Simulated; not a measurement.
# Gd2SO2 (Ce2O2S type): the equilibrium volume, part 2 of 4

Aim: the volume at which the pressure of Gd2SO2 (Ce2O2S type) vanishes.

DFT r²SCAN, scalar-relativistic, plane waves, PAW (the target; the first runs use scalar-relativistic PBE). The steps go on from the part before.

**3. First run at r²SCAN**

Input file input.yaml:

```yaml
crystal:
  lattice:
    - [3.8705753205, 0.0, 0.0]
    - [-1.9352876602, 3.3520165548, 0.0]
    - [0.0, 0.0, 6.6841918863]
  atoms:
    - { symbol: Gd, position: [0.3333333333, 0.6666666667, 0.2814657018], spin: 7.0 }
    - { symbol: Gd, position: [0.6666666667, 0.3333333333, 0.7185342982], spin: 7.0 }
    - { symbol: O, position: [0.3333333333, 0.6666666667, 0.6291686258] }
    - { symbol: O, position: [0.6666666667, 0.3333333333, 0.3708313742] }
    - { symbol: S, position: [0.0, 0.0, 0.0] }
basis:
  ecutwfc: 500
  ecutrho_ratio: 4
kpoints:
  mp_grid: { grid: [8, 8, 4] }
hamiltonian:
  xc: r2scan
scf:
  occupations: { method: gaussian, width: 0.05 }
output:
  forces: true
  stress: true
  eigenvalues: true
  populations: true
magnetization:
  spin_polarized: true
relax:
  f_tol: 0.02
  max_steps: 40
  cell: { stress_tol: 0.2, fix: [volume] }
```

On the command line:

```console
$ dft run input.yaml --threads 4 --pin off --max-ram 8192MiB --backend cpu --events-out ev --progress --plain --runs-dir out
```

The program printed:

```text
Warning: RAYON_NUM_THREADS=4 ignored (pool sized by the plan → 4); use --threads N
Gd: projections on atomic orbitals take those of the free atom [Kr 4d10] 4f7 5s2 5p6 5d1 6s2, of charge +0.00 (hamiltonian.pseudopotentials.projection_atoms); the dataset's partial waves leave at most 2.5e-4 of an orbital's norm unspanned inside its sphere
Engine: dft, aarch64-unknown-linux-gnu
Pseudopotentials: kind: paw
Pseudopotential: Gd, paw, valence charge 18, recommended cutoff 500 eV (meta_gga), Gd.paw
Pseudopotential: O, paw, valence charge 6, recommended cutoff 500 eV (meta_gga), O.paw
Pseudopotential: S, paw, valence charge 6, recommended cutoff 500 eV (meta_gga), S.paw
Functional definition: r2SCAN
  parameter k0 = 0.174
  parameter k1 = 0.065
  parameter a1 = 4.9479
  exchange = r2scan_x(k0 = k0, k1 = k1, a1 = a1)
  correlation = r2scan_c
Crystal: 5 atoms, lattice volume = 86.722 Å³
Basis set: ecut = 500 eV, 2227 PW (Γ), exchange–correlation on 120×120×200 points (64 copies of the dense FFT grid, shifted against one another)
Bands: 41, of which v1, the nominal top of the filled ones, is band 27 counted from 1 (26 counted from 0)
Symmetry: 12 space group operations
Space group: P-3m1 (ITA 164), of the structure as read, at distance tolerance 4.4e-5 Å
Magnetic group: BNS 164.85 (UNI 1315), of the structure as read, at distance tolerance 4.4e-5 Å
k-points: 35 of 256
Non-local potential: Gd, projectors of the file, l = 0: 3, l = 1: 2, l = 2: 2, l = 3: 3
Non-local potential: O, projectors of the file, l = 0: 2, l = 1: 2, l = 2: 1
Non-local potential: S, projectors of the file, l = 0: 2, l = 1: 2, l = 2: 2
PAW form: soft (Blöchl's): semilocal exchange-correlation on the pseudo side does not see the compensation charge
PAW frozen core: Gd, regenerated for the run's functional (the file was generated under x = pbe(κ = 0.804, μ = 0.2195149727645171), c = pbe(β = 0.06672455060314922))
PAW frozen core: O, regenerated for the run's functional (the file was generated under x = pbe(κ = 0.804, μ = 0.2195149727645171), c = pbe(β = 0.06672455060314922))
PAW frozen core: S, regenerated for the run's functional (the file was generated under x = pbe(κ = 0.804, μ = 0.2195149727645171), c = pbe(β = 0.06672455060314922))
PAW one-centre angular grid: Gd, 2702 points (default); XC on 224 Gauss nodes
PAW one-centre angular grid: O, 302 points (default); XC on 160 Gauss nodes
PAW one-centre angular grid: S, 302 points (default); XC on 160 Gauss nodes
Initial density: superposition of atomic densities (chi_scale 0.1, normalization cell, long waves kept (reshape's long-wave potential 0.28 eV rms))
Starting moments: Σ|m| = 14 μB on 2 of 5 sites
Initial wavefunctions: pseudopotential atomic-orbital guess
Functional: x = r2scan, c = r2scan; τ floored in thin density (d = 2e-4 eV/Å³)
SCF iter   1: F=—  HF=-20747.185717 eV  |F-HF|=—  |Δ(HF+E_count)|=         —  Δρ=4.80e-2 (↑4.80e-2 ↓4.53e-2)  dr2=5.73e0  dr2_τ=6.58e-2  dr2_m=6.82e-1  M=14.000 μB ∫|m|=14.001 μB  β_m=1.00  ethr=3.10e-3  ⟨swp⟩=5.7  Hψ=10383  notcnv=0
Mixer restart at iter 1: flushing history
preconditioner: auto → Resta (q_TF=auto, 2.521 Å⁻¹)  ε∞=5.9  [insulator: Δε(μ)=1.351 eV  Ē_g=12.800 eV  σ=0.050 eV  W_gap=1.00  n_scr=22 (ndim 8)  ℏωp=28.2 eV  f_vac=0.000  D(μ)=0.00/eV (n_scr^D=0)  ε∞_Penn≈5.9]
spin=Collinear: Resta preconditioning applied to the charge; magnetization (m = ρ↑ − ρ↓) channel mixes plain (no charge-response kernel on spin).
SCF iter   2: F=—  HF=-20746.642423 eV  |F-HF|=—  |Δ(HF+E_count)|=   5.43e-1  Δρ=2.02e-2 (↑1.89e-2 ↓2.02e-2)  dr2=1.74e0  dr2_τ=2.09e-2  dr2_m=2.72e-2  M=14.000 μB ∫|m|=14.000 μB  β_m=1.00  ethr=3.10e-3  ⟨swp⟩=2.8  Hψ=5661  notcnv=0  defer=295  κ⁻¹=1.0e0(r=1)
SCF iter   3: F=—  HF=-20746.842716 eV  |F-HF|=—  |Δ(HF+E_count)|=   2.00e-1  Δρ=1.28e-2 (↑1.23e-2 ↓1.28e-2)  dr2=7.73e-1  dr2_τ=4.80e-3  dr2_m=7.12e-4  M=14.000 μB ∫|m|=14.006 μB  β_m=1.00  ethr=3.10e-3  ⟨swp⟩=2.4  Hψ=3954  notcnv=0  defer=292  κ⁻¹=4.2e-2(r=2)
SCF iter   4: F=—  HF=-20747.303875 eV  |F-HF|=—  |Δ(HF+E_count)|=   4.61e-1  Δρ=5.32e-3 (↑5.24e-3 ↓5.32e-3)  dr2=1.23e-1  dr2_τ=5.86e-4  dr2_m=3.98e-4  M=14.000 μB ∫|m|=14.095 μB  β_m=1.00  ethr=1.43e-3  ⟨swp⟩=3.2  Hψ=5794  notcnv=0  defer=288  κ⁻¹=1.1e-2(r=3)
SCF iter   5: F=—  HF=-20747.355886 eV  |F-HF|=—  |Δ(HF+E_count)|=   5.20e-2  Δρ=3.34e-3 (↑3.12e-3 ↓3.34e-3)  dr2=3.93e-2  dr2_τ=2.40e-4  dr2_m=4.96e-5  M=14.000 μB ∫|m|=14.147 μB  β_m=1.00  ethr=2.29e-4  ⟨swp⟩=3.2  Hψ=5899  notcnv=0  defer=280  κ⁻¹=1.5e-3(r=4)
SCF iter   6: F=—  HF=-20747.349167 eV  |F-HF|=—  |Δ(HF+E_count)|=   6.72e-3  Δρ=9.82e-4 (↑9.01e-4 ↓9.82e-4)  dr2=3.88e-3  dr2_τ=5.04e-5  dr2_m=3.76e-5  M=14.000 μB ∫|m|=14.172 μB  β_m=1.00  ethr=7.28e-5  ⟨swp⟩=2.5  Hψ=5367  notcnv=0  defer=280  κ⁻¹=2.5e-4(r=5)
SCF iter   7: F=—  HF=-20747.348942 eV  |F-HF|=—  |Δ(HF+E_count)|=   2.25e-4  Δρ=8.92e-4 (↑8.61e-4 ↓8.92e-4)  dr2=1.73e-3  dr2_τ=2.69e-5  dr2_m=3.78e-6  M=14.000 μB ∫|m|=14.174 μB  β_m=1.00  ethr=7.18e-6  ⟨swp⟩=2.4  Hψ=4384  notcnv=0  defer=280  κ⁻¹=1.2e-4(r=6)
SCF iter   8: F=—  HF=-20747.351809 eV  |F-HF|=—  |Δ(HF+E_count)|=   2.87e-3  Δρ=5.29e-4 (↑4.64e-4 ↓5.29e-4)  dr2=6.16e-4  dr2_τ=6.41e-6  dr2_m=3.11e-6  M=14.000 μB ∫|m|=14.167 μB  β_m=1.00  ethr=3.20e-6  ⟨swp⟩=2.5  Hψ=4756  notcnv=0  defer=280  κ⁻¹=2.4e-5(r=7)
SCF iter   9: F=—  HF=-20747.352492 eV  |F-HF|=—  |Δ(HF+E_count)|=   6.83e-4  Δρ=1.88e-4 (↑1.88e-4 ↓1.81e-4)  dr2=1.23e-4  dr2_τ=5.58e-7  dr2_m=4.86e-7  M=14.000 μB ∫|m|=14.164 μB  β_m=1.00  ethr=1.14e-6  ⟨swp⟩=2.0  Hψ=5205  notcnv=0  defer=280  κ⁻¹=6.4e-6(r=8)
SCF iter  10: F=—  HF=-20747.352489 eV  |F-HF|=—  |Δ(HF+E_count)|=   3.59e-6  Δρ=8.11e-5 (↑6.28e-5 ↓8.11e-5)  dr2=1.83e-5  dr2_τ=1.88e-7  dr2_m=3.55e-7  M=14.000 μB ∫|m|=14.163 μB  β_m=1.00  ethr=2.27e-7  ⟨swp⟩=2.3  Hψ=4779  notcnv=0  defer=280  κ⁻¹=3.8e-6(r=8)
SCF iter  11: F=—  HF=-20747.352481 eV  |F-HF|=—  |Δ(HF+E_count)|=   7.99e-6  Δρ=3.28e-5 (↑3.19e-5 ↓3.28e-5)  dr2=2.07e-6  dr2_τ=4.90e-8  dr2_m=2.59e-8  M=14.000 μB ∫|m|=14.162 μB  β_m=1.00  ethr=3.40e-8  ⟨swp⟩=2.4  Hψ=4738  notcnv=0  defer=280  κ⁻¹=2.3e-6(r=8)
SCF iter  12: F=—  HF=-20747.352483 eV  |F-HF|=—  |Δ(HF+E_count)|=   2.37e-6  Δρ=2.63e-5 (↑1.99e-5 ↓2.63e-5)  dr2=1.15e-6  dr2_τ=2.39e-8  dr2_m=1.96e-8  M=14.000 μB ∫|m|=14.162 μB  β_m=1.00  ethr=3.83e-9  ⟨swp⟩=2.0  Hψ=4738  notcnv=0  defer=280  κ⁻¹=3.5e-6(r=8)
SCF iter  13: F=—  HF=-20747.352484 eV  |F-HF|=—  |Δ(HF+E_count)|=   1.04e-6  Δρ=8.79e-6 (↑8.79e-6 ↓5.94e-6)  dr2=1.18e-7  dr2_τ=1.84e-9  dr2_m=4.02e-9  M=14.000 μB ∫|m|=14.162 μB  β_m=1.00  ethr=2.13e-9  ⟨swp⟩=2.3  Hψ=4585  notcnv=0  defer=280  κ⁻¹=8.8e-7(r=8)
SCF iter  14: F=—  HF=-20747.352484 eV  |F-HF|=—  |Δ(HF+E_count)|=   1.12e-7  Δρ=4.68e-6 (↑4.68e-6 ↓3.98e-6)  dr2=2.28e-8  dr2_τ=6.26e-10  dr2_m=6.23e-10  M=14.000 μB ∫|m|=14.162 μB  β_m=1.00  ethr=1.85e-10  ⟨swp⟩=11.8  Hψ=14380  notcnv=0  κ⁻¹=3.4e-6(r=8)
SCF iter  15: F=-20747.352484 eV  HF=-20747.352484 eV  |F-HF|=7.91e-9  |Δ(HF+E_count)|=   5.02e-9  Δρ=2.16e-6 (↑1.92e-6 ↓2.16e-6)  dr2=4.70e-9  dr2_τ=2.34e-10  dr2_m=1.20e-10  M=14.000 μB ∫|m|=14.162 μB  ethr=4.22e-11  ⟨swp⟩=4.0  Hψ=9207  notcnv=0
SCF 1 converged in 15 iterations: F = -20747.352484 eV  dr2 = 4.70e-9
relax step   1: F+E_penalty+E_count = -20747.35248394 eV  Δ(F+E_penalty+E_count) = +0.000e0 eV  max|allowed force component| = 8.562e-2 eV/Å  Δτ_max = 0.0000 Å  P = -1.418 GPa  Ω = 86.722 Å³  fix = [volume]  reactions: volume -1.418 GPa  (15 SCF iters, dr2 threshold 1.00e-7 eV, accepted)
[... 16 lines left out ...]
relax step   2: F+E_penalty+E_count = -20747.35183251 eV  Δ(F+E_penalty+E_count) = +6.514e-4 eV  max|allowed force component| = 1.349e-1 eV/Å  Δτ_max = 0.0115 Å  P = -1.107 GPa  Ω = 86.722 Å³  energy of the carried Pulay correction = -8.135e-18 eV  fix = [volume]  (8 SCF iters, dr2 threshold 4.58e-7 eV, rejected (line search))
[... 16 lines left out ...]
relax step   3: F+E_penalty+E_count = -20747.35313772 eV  Δ(F+E_penalty+E_count) = -6.538e-4 eV  max|allowed force component| = 1.495e-2 eV/Å  Δτ_max = 0.0051 Å  P = -1.301 GPa  Ω = 86.722 Å³  energy of the carried Pulay correction = +1.627e-17 eV  fix = [volume]  reactions: volume -1.301 GPa  (11 SCF iters, accepted)
[... 10 lines left out ...]
relax step   4: F+E_penalty+E_count = -20747.35312619 eV  Δ(F+E_penalty+E_count) = +1.153e-5 eV  max|allowed force component| = 1.495e-2 eV/Å  Δτ_max = 0.0000 Å  P = -1.301 GPa  Ω = 86.722 Å³  fix = [volume]  reactions: volume -1.301 GPa  stress off target by 5.23e-2 GPa on what of the cell is left free  SCF on the basis re-selected at this cell (its energy is not comparable with the rows above)  (5 SCF iters)
basis re-selected at this cell: Δ(F+E_penalty+E_count) = +1.153e-5 eV, ΔP = +0.000 GPa vs the last step (what re-selecting the basis moved, of the pressure what is left beyond the Pulay correction that the steps carried, after the strain that the cell walked since its last selection, with what the two solves' SCF thresholds leave and, on support functions, any second-order correction that the steps lacked; it is no measure of the basis error at this ecutwfc). This SCF's stress stands 5.23e-2 GPa from its target on what of the cell is left free (relax.cell.stress_tol is 2.00e-1 GPa) and its largest allowed force component is 1.50e-2 eV/Å (relax.f_tol is 2.00e-2 eV/Å): within both
SCF converged after 5 iterations
Stability not checked: this state was not tested for a lower state beside it, because the mixer in use, unlike msr1, does not test its closes by its own steps (another_mixer; see scf.mixing.algorithm and scf.lower_state_search)
Magnetization: 14.0000 μB (34.0000 up, 20.0000 down)
Absolute magnetization: 14.1624 μB (∫|ρ↑−ρ↓|, with the PAW one-centre terms)
Spin contamination: 0.0230 ħ² per cell (⟨S²⟩ above its minimum at these occupations)
Per-site moments (μB) at R_I (Å): [(6.864316643580153, 0.9533650254813191), (6.864316643580154, 0.9533650254813192), (-0.024088530606141488, 0.9533650254813192), (-0.024088530606143764, 0.9533650254813191), (-0.02301299346212036, 1.2064374585946125)]
Free energy (F): -20747.353126 eV
Harris-Foulkes:  -20747.353126 eV  (|F-HF|=3.64e-12)
Internal energy: -20747.353126 eV  (E = F + TS)
E sigma→0 (E₀):  -20747.353126 eV
Fermi energy:    12.069207 eV
--- Per-component energies (eV) ---
  E_band       = -25.255942
  E_kinetic    = 1268.255349
  E_local      = -5117.791452  (includes V_loc(G=0)·N_el)
  E_nonlocal   = 693.386135
  E_hartree    = 2115.046979
  E_xc         = -694.834847
  E_vxc        = -878.056269  (∫ρ·V_xc dr)
  E_paw        = -13865.907769  (= ΣΔE_a)
  E_vpaw       = -269.443469  (= ΣTr[D̂ρ^β])
  E_aug_tail   = 0.001992  (compensation charges beyond the density's cutoff)
  E_vtau       = 48.297449  (kinetic-family band-sum trace: ∫τ·v_τ [+ j·A + Jᵃ·Aᵃ] dr)
  E_ewald      = -5146.014514
  E_core_change = 0.505002  (= ΣΔE_core)
  E_smearing   = -0.000000  (= −TS)
  E_closure    = -0.000000  (closes the sum)
  Σ components = -20747.353126   (vs F -20747.353126, Δ=0.00e0)
--- Forces (eV/Å), atoms counted from 1 ---
  atom   1  Gd     0.00000000     0.00000000     0.01495248
  atom   2  Gd     0.00000000    -0.00000000    -0.01495248
  atom   3  O     -0.00000000     0.00000000     0.00718803
  atom   4  O      0.00000000    -0.00000000    -0.00718803
  atom   5  S      0.00000000     0.00000000     0.00000000
  max |Σ_I F_I| component: 2.78e-17 eV/Å
--- Stress (GPa, compression-positive) ---
       -1.275089      -0.000000      -0.000000
       -0.000000      -1.275089       0.000000
       -0.000000       0.000000      -1.353501
  P = ⅓ Tr σ = -1.3012 GPa (-13.012 kbar)
--- Band table (eV; the first three rows and the last of 70) ---
  k-point 0 ↑: bands = ["-34.2924", "-34.2562", "-11.7158", "-10.9644", "-10.9644", "-10.8920", "-10.8920", "-10.8884", "-7.1219", "-6.9399", "-0.9592", "6.7664", "6.7830", "6.7830", "6.8813", "6.9401", "6.9401", "7.2650", "7.3367", "7.3367", "7.3729", "7.3884", "7.3884", "7.4167", "7.4197", "7.6562", "7.6562", "7.6739", "7.9003", "7.9003", "8.1496", "10.2470", "10.4959", "10.4959", "14.0826", "14.9968", "14.9968", "15.7925", "16.6798", "16.6798", "16.8421"]
[... 3 lines left out ...]
--- Relaxed structure (3 steps of the walk, 2 accepted, 1 SCFs on fresh bases) ---
  F+E_penalty+E_count = -20747.35312619 eV   max|allowed force component| = 1.495e-2 eV/Å   (the final SCF, on the basis selected at the relaxed cell)
  cell:  # Å, volume = 86.7223 Å³
    - [3.86597702092983, -2.883334835288644e-11, 1.4754799988768887e-19]
    - [-1.9329885104399447, 3.3480343105865336, -1.2737258057826509e-30]
    - [2.5480427637512076e-19, 1.4711131755077e-19, 6.700102066588065]
  atoms:
    - { symbol: Gd, position: [0.33333333333333337, 0.6666666666666667, 0.2820783715297347] }
    - { symbol: Gd, position: [0.6666666666666667, 0.33333333333333337, 0.7179216284702653] }
    - { symbol: O, position: [0.33333333333333337, 0.6666666666666667, 0.6284126053207885] }
    - { symbol: O, position: [0.6666666666666667, 0.33333333333333337, 0.3715873946792114] }
    - { symbol: S, position: [3.249293982835079e-35, 1.771555688394872e-35, -2.897817305224548e-70] }
--- Löwdin populations: 5 sites ---
  site symbol       q [e]    m [muB]
     0     Gd     17.0469     7.0176
     1     Gd     17.0469     7.0176
     2      O      6.6523    -0.0127
     3      O      6.6523    -0.0127
     4      S      6.4891    -0.0185
  spilling = 0.002082 (of n_electrons = 54.000000)
```

It took 58 s on 4 threads of Arm Neoverse V1, shared host; peak memory 0.8 GiB.

How the relaxation went:

```
step  energy from step 1 (meV/atom)  largest force component (eV/Å)  pressure (GPa)  volume (Å³/atom)
   1                            0.0                           0.086           -1.42            17.344
   2                            0.1                           0.135           -1.11            17.344
   3                           -0.1                           0.015           -1.30            17.344
   4                           -0.1                           0.015           -1.30            17.344
```

Step 1 is the start. Step 2 was tried and not accepted. Step 4 repeats the geometry before it on a plane-wave basis chosen anew for the final cell, which leaves the energy as it was.

Read off: volume 17.344 Å³/atom, pressure -1.30 GPa, gap on the mesh 2.95 eV, moments in the atoms' spheres Gd 6.86 μB.

(Continued in part 3 of 4.)
